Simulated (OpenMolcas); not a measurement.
**C2H4ClSi (SMILES C=C[SiH]Cl): a chain of runs**

Wanted: the energy (ROHF/ANO-RCC-MB), then a single-point energy (CASSCF(3,3)/ANO-RCC-VDZP), then an energy scan (CASPT2(3,3)/ANO-RCC-VDZP), then the energy along one coordinate (SC-NEVPT2(3,3)/ANO-RCC-VDZP), then the energy along one coordinate (MC-PDFT[tPBE](3,3)/ANO-RCC-VDZP) of C2H4ClSi. 

The results are computed with OpenMolcas 26.06.

### 1 The structure to begin with

The species is C2H4ClSi (8 atoms), meant as a doublet with charge 0. As SMILES, `C=C[SiH]Cl`. The coordinates come from a PBE0-D4/def2-TZVP relaxation.

Bond lengths: C1–C2 1.335 Å, C2–Si3 1.841 Å, Si3–Cl4 2.059 Å, C1–H5 1.087 Å, C1–H6 1.086 Å, C2–H7 1.088 Å, Si3–H8 1.489 Å. Angles: C1–C2–Si3 122.0°, C2–Si3–Cl4 111.3°, C1–C2–H7 119.1°, Si3–C2–H7 118.7°, C2–C1–H5 121.9°, C2–C1–H6 122.0°, C2–Si3–H8 111.0°, Cl4–Si3–H8 109.0°, H5–C1–H6 116.1°.

### 2 A single-point energy at ROHF/ANO-RCC-MB (DKH2) (run 1)

geom.xyz

```xyz
8

C      0.647000     1.027000    -0.659700
C      0.628500    -0.066700     0.105400
Si    -0.903600    -0.642600     0.947100
Cl    -1.031600    -2.697900     0.941300
H     -0.256900     1.588200    -0.880600
H      1.563900     1.404900    -1.102500
H      1.561300    -0.591000     0.301600
H     -2.116300    -0.079100     0.291500
```

step1.inp

```
&gateway
 coord = geom.xyz
 basis = ANO-RCC-MB
 group = NoSym

&seward

&scf
 uhf
 spin = 2
 prorbitals = 0

&rasscf
 fileorb = $Project.UnaOrb
 spin = 2
 nactel = 1 0 0
 inactive = 23
 ras2 = 1
 outorbitals = Canonical
 orblisting = Nothing
```

Run with:

```bash
export MOLCAS_MEM=1860
pymolcas step1.inp > step1.log
```

What it wrote, shortened:

```text
--- Start Module: gateway ---
[...]
--- Stop Module: gateway /rc=_RC_ALL_IS_WELL_ ---
[...]
      Basis functions           32
[...]
--- Start Module: scf ---
[...]
       Convergence after  15 Iterations
[...]
::    Total SCF energy                               -828.3452979442
[...]
      Total spin, S                                     0.5987082814
[...]
--- Stop Module: scf /rc=_RC_ALL_IS_WELL_ ---
--- Start Module: rasscf ---
[...]
      Number of active orbitals                  1
[...]
      Spin quantum number                      0.5
[...]
      Active orbitals                            1
[...]
      Number of CSFs                             1
[...]
      Number of root(s) required                 1
[...]
      Convergence after 11 iterations
[...]
      printout of CI-coefficients larger than  0.05 for root  1
      energy=    -828.339039
      conf/sym  1     Coeff  Weight
             1  u   1.00000 1.00000
      Natural orbitals and occupation numbers for root  1
      sym 1:   1.000000
      ************************************************************************************************************************
      *                                                    Final results                                                     *
[...]
::    RASSCF root number  1 Total energy:   -828.33903946
[...]
      Total electronic charge=   47.000000
      Total            charge=   -0.000000
[...]
      Dipole Moment (debye):
      Origin of the operator (angstrom)=   -0.4978   -1.0822    0.5645
                   X=  6.1643E-01               Y=  2.6890E+00               Z=  2.5725E-02           Total=  2.7589E+00
      Quadrupole Moment (debye*angstrom):
[...]
--- Stop Module: rasscf /rc=_RC_ALL_IS_WELL_ ---
[...]
```

It took 4.2 s on 1 thread of Arm Neoverse V1, shared host; peak memory 0.41 GiB.

### 3 A single-point energy at CASSCF(3,3)/ANO-RCC-VDZP (DKH2, RICD fitting) (run 2)

geom.xyz is that of step 2.

step2.input

```
* C2H4ClSi CASSCF
>>> EXPORT MOLCAS_PRINT=2
&GATEWAY
Coord=geom.xyz
Basis=ANO-RCC-MB
Group=NoSym
&SEWARD
&RASSCF
FileOrb=$CurrDir/step1.RasOrb
Alter=1
1 19 23
Spin=2
Nactel=3 0 0
Inactive=22
Ras2=3
OrbListing=Nothing
>>> COPY $Project.RunFile RUNFIL1
>>> COPY $Project.RasOrb INPORB
&GATEWAY
Coord=geom.xyz
Basis=ANO-RCC-VDZP
Group=NoSym
RICD
&SEWARD
>>> COPY $Project.RunFile RUNFIL2
&EXPBAS
&RASSCF
FileOrb=$Project.ExpOrb
Spin=2
Nactel=3 0 0
Inactive=22
Ras2=3
OrbListing=Nothing
OrbAppear=Compact
```

Run with:

```bash
export MOLCAS_MEM=1860
pymolcas step2.input > step2.log
```

What it wrote, shortened:

```text
--- Start Module: gateway ---
[...]
      Basis functions           32
[...]
      Number of active orbitals                  3
[...]
      Spin quantum number                      0.5
[...]
      Active orbitals                            3
[...]
      Number of CSFs                             8
[...]
      Number of root(s) required                 1
[...]
      Convergence after 15 iterations
[...]
      printout of CI-coefficients larger than  0.05 for root  1
      energy=    -828.346594
      conf/sym  111     Coeff  Weight
             1  2u0   0.99583 0.99168
             8  0u2   0.08165 0.00667
      Natural orbitals and occupation numbers for root  1
      sym 1:   1.984117   1.000447   0.015436
      ************************************************************************************************************************
      *                                                    Final results                                                     *
[...]
::    RASSCF root number  1 Total energy:   -828.34659408
[...]
      Basis functions           84
[...]
      Convergence after 28 iterations
[...]
::    RASSCF root number  1 Total energy:   -828.59683653
[...]
      Total electronic charge=   47.000000
      Total            charge=   -0.000000
[...]
```

It took 13 s on 1 thread of Arm Neoverse V1, shared host; peak memory 0.41 GiB.

(Part 1 of 4 ends here.)
